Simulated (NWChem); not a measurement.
# Lowest excitation of ethylene glycol (C2H6O2)

```xyz
10

O      1.3394    -0.5140     0.0168
C      0.6212     0.6720    -0.2370
C     -0.8180     0.2591    -0.4526
O     -1.3084    -0.4350     0.6556
H      2.2021    -0.2896     0.3758
H      0.6709     1.3635     0.6262
H      1.0037     1.2079    -1.1282
H     -1.4438     1.1528    -0.6069
H     -0.8765    -0.3479    -1.3802
H     -0.6229    -1.0811     0.8715
```
Charge 0, spin multiplicity 1.

Everything below was run with NWChem. Structure: optimised with PBE0/def2-SVP, a minimum by its harmonic frequencies. It is one conformer; others weren't searched.

Basis set: def2-SVP.

B3LYP has NWChem's definition, with VWN1-RPA local correlation.

### Question
One of these methods gave a lowest vertical singlet excitation energy of 9.31 eV. Which?
A) CIS
B) TDA-BHandHLYP
C) TD-PBE
D) TD-B3LYP

### Answer
A, CIS. The others give 6.25 (TD-PBE), 8.19 (TDA-BHandHLYP), 7.24 (TD-B3LYP).
